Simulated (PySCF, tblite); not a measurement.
# C9H7F3O: changes of charge

Wanted: changes of charge for C9H7F3O (`CC(=O)c1cccc(C(F)(F)F)c1`).

Programs: tblite 0.8.0 and PySCF 2.14.0, with routines of our own; each step states its level. All values are computed. Atoms count from 0.

### Step 1. The system as given

20 atoms, charge 0, multiplicity 1; geometry from: start built from the parent or by distance geometry.

### Step 2. Optimising the geometry with GFN2-xTB

What the job is given:

```
{"job": {"kind": "relax", "xc": "GFN2-xTB", "basis": "xTB"}, "charge": 0, "multiplicity": 1}
C     -2.950500     0.635600     0.010000
C     -2.236000    -0.634800    -0.267600
O     -2.808900    -1.684100    -0.529000
C     -0.736500    -0.637800    -0.169500
C     -0.062300    -1.860800    -0.375000
C      1.321900    -1.917400    -0.321400
C      2.063800    -0.764600    -0.009300
C      1.419900     0.453800     0.257100
C      2.208200     1.684400     0.569200
F      1.532000     2.527100     1.424300
F      2.466600     2.420900    -0.549000
F      3.391000     1.425800     1.158300
C     -0.007000     0.498500     0.182900
H     -4.034300     0.461700    -0.098100
H     -2.786800     1.005100     1.035400
H     -2.683200     1.402800    -0.694700
H     -0.616100    -2.753000    -0.630200
H      1.842300    -2.867500    -0.505800
H      3.148200    -0.823800     0.061000
H     -0.482600     1.449400     0.360500
```

On the command line:

```bash
$ OMP_NUM_THREADS=1 python redox_run.py task.json out
```

One launch serves the whole session: the jobs run in the order shown.

Standard output:

```text
step      E/eV     max force
  0   -1118.14796    1.838
  1   -1118.24318    1.433
  2   -1118.27054    0.683
  3   -1118.28637    0.290
  4   -1118.29406    0.150
  5   -1118.29693    0.144
  6   -1118.30078    0.109
  7   -1118.30295    0.116
  8   -1118.30448    0.091
  9   -1118.30546    0.070
 10   -1118.30612    0.047
 11   -1118.30650    0.040
 12   -1118.30677    0.034
 13   -1118.30699    0.040
 14   -1118.30717    0.034
 15   -1118.30732    0.028
 16   -1118.30746    0.027
 17   -1118.30759    0.024
 18   -1118.30771    0.027
 19   -1118.30783    0.026
 20   -1118.30795    0.025
 21   -1118.30804    0.021
 22   -1118.30811    0.019
 23   -1118.30815    0.015
 24   -1118.30820    0.019
 25   -1118.30826    0.019
 26   -1118.30832    0.018
 27   -1118.30838    0.018
 28   -1118.30843    0.018
 29   -1118.30849    0.017
 30   -1118.30854    0.015
 31   -1118.30857    0.012
 32   -1118.30859    0.009
```

Step by step:

```
step  energy from step 0 (eV)  largest force (eV/Å)
   0                   0.0000                1.8381
   1                  -0.0952                1.4332
   2                  -0.1226                0.6826
   3                  -0.1384                0.2898
   4                  -0.1461                0.1498
   5                  -0.1490                0.1437
   6                  -0.1528                0.1088
   7                  -0.1550                0.1163
   8                  -0.1565                0.0909
   9                  -0.1575                0.0700
  10                  -0.1582                0.0466
  11                  -0.1585                0.0404
  12                  -0.1588                0.0339
  13                  -0.1590                0.0404
  14                  -0.1592                0.0336
  15                  -0.1594                0.0280
  16                  -0.1595                0.0271
  17                  -0.1596                0.0244
  18                  -0.1598                0.0267
  19                  -0.1599                0.0259
  20                  -0.1600                0.0249
  21                  -0.1601                0.0211
  22                  -0.1601                0.0186
  23                  -0.1602                0.0153
  24                  -0.1602                0.0189
  25                  -0.1603                0.0194
  26                  -0.1604                0.0184
  27                  -0.1604                0.0175
  28                  -0.1605                0.0179
  29                  -0.1605                0.0166
  30                  -0.1606                0.0154
  31                  -0.1606                0.0118
  32                  -0.1606                0.0094
```

Distances of close pairs at the start and the end, largest changes first:

```
  bond  before (Å)  after (Å)  change (Å)
C7–C12       1.430      1.387      -0.042
 C8–F9       1.378      1.343      -0.035
 C5–C6       1.406      1.384      -0.022
 C0–C1       1.484      1.505      +0.021
C5–H17       1.099      1.079      -0.020
C0–H13       1.103      1.087      -0.016
 C3–C4       1.412      1.396      -0.016
 C1–O2       1.224      1.208      -0.015
```

The end geometry stands in the next job.

### Step 3. Vibrational analysis with GFN2-xTB

What the job is given:

```
{"job": {"kind": "ir", "xc": "GFN2-xTB", "basis": "xTB"}, "charge": 0, "multiplicity": 1}
C     -2.937385     0.638322     0.014837
C     -2.219835    -0.657948    -0.249891
O     -2.809520    -1.674038    -0.533241
C     -0.729227    -0.642990    -0.147699
C     -0.049869    -1.838160    -0.387579
C      1.328457    -1.899778    -0.312719
C      2.055415    -0.765509     0.006242
C      1.383141     0.425760     0.249771
C      2.165602     1.670426     0.565766
F      1.509508     2.497890     1.395034
F      2.434105     2.390624    -0.542140
F      3.348623     1.412327     1.140208
C      0.000215     0.498426     0.171205
H     -4.008096     0.482610    -0.088497
H     -2.720397     0.987467     1.021823
H     -2.615121     1.397108    -0.694793
H     -0.633419    -2.712952    -0.634236
H      1.843012    -2.829148    -0.501121
H      3.132190    -0.799552     0.070695
H     -0.487694     1.440471     0.365419
```

Standard output:

```text
mode    cm-1     km/mol
  1       7.7      0.13
  2      19.7      8.01
  3     104.1      1.74
  4     118.0      5.15
  5     148.4      0.08
  6     191.4      0.99
  7     226.3      1.62
  8     288.1      2.01
  9     302.8      4.23
 10     351.1      1.53
 11     371.7      4.23
 12     382.6      0.10
 13     440.2      3.24
 14     455.2      2.60
 15     527.5      5.14
 16     528.7      9.69
 17     588.8     23.04
 18     605.0     33.04
 19     630.1      0.54
 20     667.0     11.77
 21     694.6      2.80
 22     802.4     33.61
 23     829.7      4.67
 24     884.8      0.94
 25     916.5      0.03
 26     936.7      0.05
 27     972.5     25.14
 28     987.8     14.60
 29     989.1      9.30
 30    1032.0    313.68
 31    1065.3    191.83
 32    1085.7    116.54
 33    1105.5     62.26
 34    1131.8      6.36
 35    1183.3     17.43
 36    1204.0    281.55
 37    1262.2     14.30
 38    1276.7    118.95
 39    1329.1      1.65
 40    1363.7     39.52
 41    1430.5      1.47
 42    1447.6      2.10
 43    1460.4     22.80
 44    1460.9     12.87
 45    1580.2      3.24
 46    1589.1     24.90
 47    1737.0    287.35
 48    3029.9      7.75
 49    3032.9      4.41
 50    3059.5     10.07
 51    3092.7      0.71
 52    3099.2      3.33
 53    3107.4     13.60
 54    3109.6      2.80
ZPE 360.344  H(298)-E 394.381  G(298)-E 259.128 kJ/mol  S 453.64 J/(mol K)
```

The strongest bands and the atoms that carry them (share of the mass-weighted mode):

```
cm⁻¹  km/mol                                  atoms
1032   313.7                      C8 73 %, F10 18 %
1065   191.8                       C8 64 %, F9 16 %
1086   116.5                      C8 35 %, F11 12 %
1106    62.3  H19 17 %, H17 15 %, H13 12 %, C1 11 %
1204   281.6   C1 25 %, H19 22 %, C8 16 %, H17 10 %
1277   119.0     C7 24 %, C8 20 %, C3 17 %, C1 12 %
1364    39.5  H14 29 %, H15 29 %, H13 20 %, C0 20 %
1737   287.4                       C1 61 %, O2 37 %
```

### Step 4. Optimising the geometry at PBE0-D3(BJ)/ma-def2-SVP

Settings changed since step 3:

```diff
@@ -1,2 +1,2 @@
-{"job": {"kind": "ir", "xc": "GFN2-xTB", "basis": "xTB"}, "charge": 0, "multiplicity": 1}
+{"job": {"xc": "PBE0", "basis": "ma-def2-SVP", "d3": "d3bj", "grid": 1, "kind": "geom"}, "charge": 0, "multiplicity": 1}
 C     -2.937385     0.638322     0.014837
```

Standard output:

```text
step   0  E = -720.68410807  max force = 0.010613
step   1  E = -720.68553287  max force = 0.004715
step   2  E = -720.68555475  max force = 0.001544
step   3  E = -720.68562206  max force = 0.002373
step   4  E = -720.68564024  max force = 0.001481
step   5  E = -720.68561292  max force = 0.001187
step   6  E = -720.68564712  max force = 0.000845
step   7  E = -720.68564449  max force = 0.001171
step   8  E = -720.68564910  max force = 0.000879
step   9  E = -720.68565711  max force = 0.000540
step  10  E = -720.68566072  max force = 0.000094
optimisation converged
```

It took 4.6 min on 1 thread of AMD EPYC 9R45, shared host; peak memory 1.5 GiB.

Along the way:

```
step  energy from step 0 (eV)  largest force component (eV/Å)
   0                   0.0000                          0.5457
   1                  -0.0388                          0.2425
   2                  -0.0394                          0.0794
   3                  -0.0412                          0.1220
   4                  -0.0417                          0.0762
   5                  -0.0409                          0.0610
   6                  -0.0419                          0.0435
   7                  -0.0418                          0.0602
   8                  -0.0419                          0.0452
   9                  -0.0422                          0.0278
  10                  -0.0422                          0.0048
```

Close pairs (by a distance rule), those that changed most:

```
   bond  before (Å)  after (Å)  change (Å)
 C0–H14       1.088      1.101      +0.014
 C0–H15       1.088      1.101      +0.013
 C5–H17       1.079      1.092      +0.013
 C6–H18       1.079      1.092      +0.013
C12–H19       1.079      1.091      +0.012
 C4–H16       1.080      1.092      +0.012
  C5–C6       1.384      1.395      +0.010
 C0–H13       1.087      1.096      +0.009
```

The final coordinates are the input of the step that follows.

```
                         at the end point                value
  point group (found at 0.08 Å tolerance)                   C1
rotational constants (GHz, main isotopes)  1.501, 0.478, 0.388
                        dipole moment (D)                 0.42
```

### Step 5. Single point (C9H7F3O): wB97X-D3(BJ)/ma-def2-SVP

Geometry: PBE0-D3(BJ)/ma-def2-SVP.

What the job is given:

```
{"job": {"kind": "sp", "xc": "wB97X", "basis": "ma-def2-SVP", "d3": "d3bj", "grid": 2}, "charge": 0, "multiplicity": 1}
C     -2.959161     0.627486     0.004438
C     -2.219792    -0.665281    -0.219215
O     -2.811352    -1.695701    -0.458615
C     -0.721412    -0.658274    -0.140800
C     -0.034828    -1.852112    -0.396061
C      1.352902    -1.896628    -0.328762
C      2.074586    -0.749067    -0.001272
C      1.395455     0.441752     0.258372
C      2.166362     1.696546     0.565278
F      1.462706     2.536838     1.334147
F      2.480988     2.366612    -0.555421
F      3.314771     1.436575     1.199215
C      0.004132     0.491238     0.184062
H     -4.034544     0.448350    -0.108366
H     -2.759811     1.022652     1.012754
H     -2.637124     1.393960    -0.717502
H     -0.621388    -2.739178    -0.645011
H      1.881386    -2.831158    -0.528445
H      3.164223    -0.778779     0.060597
H     -0.504629     1.433194     0.392736
```

Standard output:

```text
coarse grid: 18464 points
cycle   1  E = -721.2250479434  dE =  2.898e+00  |g| = 1.202e+00  |ddm| = 1.169e+01
cycle   2  E = -721.1159129736  dE =  1.091e-01  |g| = 1.530e+00  |ddm| = 1.274e+01
cycle   3  E = -721.5213950614  dE = -4.055e-01  |g| = 1.554e-01  |ddm| = 1.014e+01
cycle   4  E = -721.5255323250  dE = -4.137e-03  |g| = 7.765e-02  |ddm| = 6.409e-01
cycle   5  E = -721.5267044195  dE = -1.172e-03  |g| = 1.638e-02  |ddm| = 5.723e-01
cycle   6  E = -721.5267711099  dE = -6.669e-05  |g| = 4.928e-03  |ddm| = 1.084e-01
cycle   7  E = -721.5267804662  dE = -9.356e-06  |g| = 1.996e-03  |ddm| = 5.759e-02
final grid: 184496 points
cycle   8  E = -721.6346699912  dE = -3.979e-05  |g| = 7.380e-03  |ddm| = 2.222e-01
cycle   9  E = -721.6346665307  dE =  3.460e-06  |g| = 8.848e-03  |ddm| = 5.680e-02
cycle  10  E = -721.6346802365  dE = -1.371e-05  |g| = 8.833e-04  |ddm| = 3.684e-02
cycle  11  E = -721.6346803798  dE = -1.434e-07  |g| = 3.050e-04  |ddm| = 3.546e-03
cycle  12  E = -721.6346804036  dE = -2.380e-08  |g| = 8.419e-05  |ddm| = 3.023e-03
cycle  13  E = -721.6346804062  dE = -2.546e-09  |g| = 2.375e-05  |ddm| = 6.380e-04
converged SCF energy = -721.6346804062
```

Wall time 22 s (1 thread of AMD EPYC 9R45, shared host); peak memory 1.4 GiB.

### Step 6. Single point (C9H7F3O− (doublet)): wB97X-D3(BJ)/ma-def2-SVP

Geometry: PBE0-D3(BJ)/ma-def2-SVP, that of another charge or spin state.

Settings changed since step 5:

```diff
@@ -1,2 +1,2 @@
-{"job": {"kind": "sp", "xc": "wB97X", "basis": "ma-def2-SVP", "d3": "d3bj", "grid": 2}, "charge": 0, "multiplicity": 1}
+{"job": {"kind": "sp", "xc": "wB97X", "basis": "ma-def2-SVP", "d3": "d3bj", "grid": 2}, "charge": -1, "multiplicity": 2}
 C     -2.959161     0.627486     0.004438
```

Standard output:

```text
final grid: 184496 points
cycle   1  E = -721.6371126671  dE = -1.684e-02  |g| = 1.501e-01  |ddm| = 3.286e+00
cycle   2  E = -721.6417099436  dE = -4.597e-03  |g| = 1.236e-01  |ddm| = 1.544e+00
cycle   3  E = -721.6493292280  dE = -7.619e-03  |g| = 1.666e-02  |ddm| = 7.659e-01
cycle   4  E = -721.6495563046  dE = -2.271e-04  |g| = 7.207e-03  |ddm| = 7.436e-02
cycle   5  E = -721.6496978193  dE = -1.415e-04  |g| = 3.979e-03  |ddm| = 1.234e-01
cycle   6  E = -721.6497468149  dE = -4.900e-05  |g| = 2.254e-03  |ddm| = 5.516e-02
cycle   7  E = -721.6497658033  dE = -1.899e-05  |g| = 1.295e-03  |ddm| = 3.448e-02
cycle   8  E = -721.6497723580  dE = -6.555e-06  |g| = 7.134e-04  |ddm| = 1.473e-02
cycle   9  E = -721.6497737230  dE = -1.365e-06  |g| = 3.602e-04  |ddm| = 1.001e-02
cycle  10  E = -721.6497741261  dE = -4.031e-07  |g| = 2.191e-04  |ddm| = 4.603e-03
cycle  11  E = -721.6497742754  dE = -1.493e-07  |g| = 1.042e-04  |ddm| = 5.333e-03
cycle  12  E = -721.6497743076  dE = -3.213e-08  |g| = 5.584e-05  |ddm| = 1.755e-03
cycle  13  E = -721.6497743163  dE = -8.694e-09  |g| = 3.093e-05  |ddm| = 1.117e-03
converged SCF energy = -721.6497743163
```

Run time: 44 s. Hardware: 1 thread of AMD EPYC 9R45, shared host; peak memory 1.6 GiB.

### Step 7. Optimising the geometry with GFN2-xTB

This step treats C₉H₇F₃O− (doublet), labelled `C[C]([O-])c1cccc(C(F)(F)F)c1` (the label fixes atoms and charge, not where charge and spin sit).

What the job is given:

```
{"job": {"kind": "relax", "xc": "GFN2-xTB", "basis": "xTB"}, "charge": -1, "multiplicity": 2}
C     -2.942900     0.621400    -0.000800
C     -2.230500    -0.656600    -0.242200
O     -2.793900    -1.703300    -0.455400
C     -0.723900    -0.643700    -0.161400
C     -0.038100    -1.856000    -0.384700
C      1.341900    -1.898400    -0.337500
C      2.075000    -0.743200    -0.012300
C      1.406900     0.450800     0.263400
C      2.175400     1.689700     0.564000
F      1.453300     2.534200     1.339500
F      2.474100     2.362600    -0.562300
F      3.306300     1.429900     1.199100
C     -0.007000     0.493600     0.200700
H     -4.027100     0.446400    -0.117200
H     -2.767300     1.039600     1.013300
H     -2.643500     1.395900    -0.696500
H     -0.620200    -2.733000    -0.642000
H      1.877900    -2.842600    -0.531900
H      3.162100    -0.772900     0.069000
H     -0.495300     1.436000     0.401600
```

Standard output:

```text
step      E/eV     max force
  0   -1123.62277    4.903
  1   -1123.88438    3.054
  2   -1124.00520    0.531
  3   -1124.01959    0.394
  4   -1124.02878    0.284
  5   -1124.03235    0.128
  6   -1124.03372    0.104
  7   -1124.03522    0.109
  8   -1124.03599    0.074
  9   -1124.03656    0.047
 10   -1124.03692    0.043
 11   -1124.03720    0.042
 12   -1124.03738    0.035
 13   -1124.03752    0.033
 14   -1124.03764    0.030
 15   -1124.03778    0.036
 16   -1124.03792    0.037
 17   -1124.03805    0.027
 18   -1124.03815    0.023
 19   -1124.03822    0.018
 20   -1124.03827    0.017
 21   -1124.03832    0.017
 22   -1124.03837    0.016
 23   -1124.03842    0.016
 24   -1124.03847    0.019
 25   -1124.03852    0.019
 26   -1124.03857    0.014
 27   -1124.03860    0.012
 28   -1124.03862    0.013
 29   -1124.03865    0.015
 30   -1124.03869    0.016
 31   -1124.03873    0.014
 32   -1124.03875    0.010
```

Relaxation path:

```
step  energy from step 0 (eV)  largest force (eV/Å)
   0                   0.0000                4.9025
   1                  -0.2616                3.0537
   2                  -0.3824                0.5307
   3                  -0.3968                0.3943
   4                  -0.4060                0.2841
   5                  -0.4096                0.1284
   6                  -0.4109                0.1041
   7                  -0.4125                0.1088
   8                  -0.4132                0.0736
   9                  -0.4138                0.0473
  10                  -0.4142                0.0426
  11                  -0.4144                0.0418
  12                  -0.4146                0.0354
  13                  -0.4148                0.0331
  14                  -0.4149                0.0300
  15                  -0.4150                0.0364
  16                  -0.4152                0.0371
  17                  -0.4153                0.0272
  18                  -0.4154                0.0229
  19                  -0.4154                0.0180
  20                  -0.4155                0.0172
  21                  -0.4156                0.0169
  22                  -0.4156                0.0162
  23                  -0.4157                0.0162
  24                  -0.4157                0.0193
  25                  -0.4158                0.0191
  26                  -0.4158                0.0140
  27                  -0.4158                0.0121
  28                  -0.4159                0.0128
  29                  -0.4159                0.0148
  30                  -0.4159                0.0157
  31                  -0.4160                0.0145
  32                  -0.4160                0.0105
```

Distances of close pairs at the start and the end, largest changes first:

```
  bond  before (Å)  after (Å)  change (Å)
 C1–C3       1.509      1.420      -0.089
 C1–O2       1.208      1.257      +0.050
 C0–C1       1.483      1.530      +0.047
C7–C12       1.416      1.374      -0.041
C8–F11       1.323      1.355      +0.032
C3–C12       1.392      1.422      +0.030
 C3–C4       1.411      1.434      +0.023
C8–F10       1.346      1.366      +0.021
```

The next job starts from the end point, and lists it.

### Step 8. Infrared spectrum with GFN2-xTB

What the job is given:

```
{"job": {"kind": "ir", "xc": "GFN2-xTB", "basis": "xTB"}, "charge": -1, "multiplicity": 2}
C     -2.929608     0.636889     0.014234
C     -2.186662    -0.678050    -0.232857
O     -2.855911    -1.707299    -0.504657
C     -0.769649    -0.660599    -0.142699
C     -0.025584    -1.861582    -0.387842
C      1.334730    -1.895999    -0.324976
C      2.077436    -0.748083    -0.007803
C      1.365021     0.436333     0.250567
C      2.134395     1.668752     0.561924
F      1.476777     2.565205     1.332627
F      2.498951     2.381177    -0.545445
F      3.303143     1.445733     1.209582
C     -0.006378     0.495298     0.180553
H     -3.997968     0.461485    -0.098969
H     -2.739436     1.009137     1.021308
H     -2.619260     1.399377    -0.701034
H     -0.598274    -2.745458    -0.628566
H      1.866003    -2.820122    -0.521337
H      3.154296    -0.766338     0.047913
H     -0.498847     1.434526     0.383534
```

Standard output:

```text
mode    cm-1     km/mol
  1      -4.1      0.17
  2      72.1      8.12
  3     110.9      1.36
  4     119.9      1.48
  5     138.6      1.81
  6     188.2      0.07
  7     223.3      2.29
  8     286.4      1.81
  9     301.8      2.37
 10     343.9      3.63
 11     358.7      0.48
 12     369.2      3.05
 13     436.5      2.85
 14     456.0     10.39
 15     496.9     12.81
 16     520.4      6.11
 17     567.9     11.79
 18     580.6      2.04
 19     600.4     32.32
 20     618.9      2.78
 21     673.9     14.86
 22     686.5      1.89
 23     778.5     11.37
 24     821.4     55.18
 25     830.8      0.18
 26     898.2      0.16
 27     948.0    157.35
 28     960.9    199.26
 29     965.6     59.42
 30     974.7     16.29
 31    1019.0    238.87
 32    1060.0     91.20
 33    1073.9     39.99
 34    1117.1     32.14
 35    1171.4     18.46
 36    1209.7    245.74
 37    1265.0     30.16
 38    1292.7     80.15
 39    1327.0     64.86
 40    1363.0      1.32
 41    1390.3     20.53
 42    1418.3     16.55
 43    1483.6     40.40
 44    1496.0     55.20
 45    1498.5      1.64
 46    1559.1    581.94
 47    1634.9     55.33
 48    2972.0     70.12
 49    2981.6     34.57
 50    3021.8    130.99
 51    3023.7     43.95
 52    3078.7     58.92
 53    3080.6     56.26
 54    3087.4     43.42
ZPE 352.650  H(298)-E 387.169  G(298)-E 249.618 kJ/mol  S 461.35 J/(mol K)
```

The strongest bands and the atoms that carry them (share of the mass-weighted mode):

```
cm⁻¹  km/mol                                 atoms
 948   157.3   C8 29 %, C12 17 %, C4 17 %, C6 11 %
 961   199.3                               C8 44 %
1019   238.9                      C8 72 %, F9 12 %
1060    91.2   H13 16 %, C1 14 %, C8 14 %, C3 12 %
1210   245.7  C8 31 %, C7 20 %, H19 16 %, H17 13 %
1293    80.2            C3 27 %, C1 23 %, H19 12 %
1559   581.9                      C1 45 %, O2 18 %
3022   131.0                              H17 85 %
```

(Continued in part 2 of 2.)
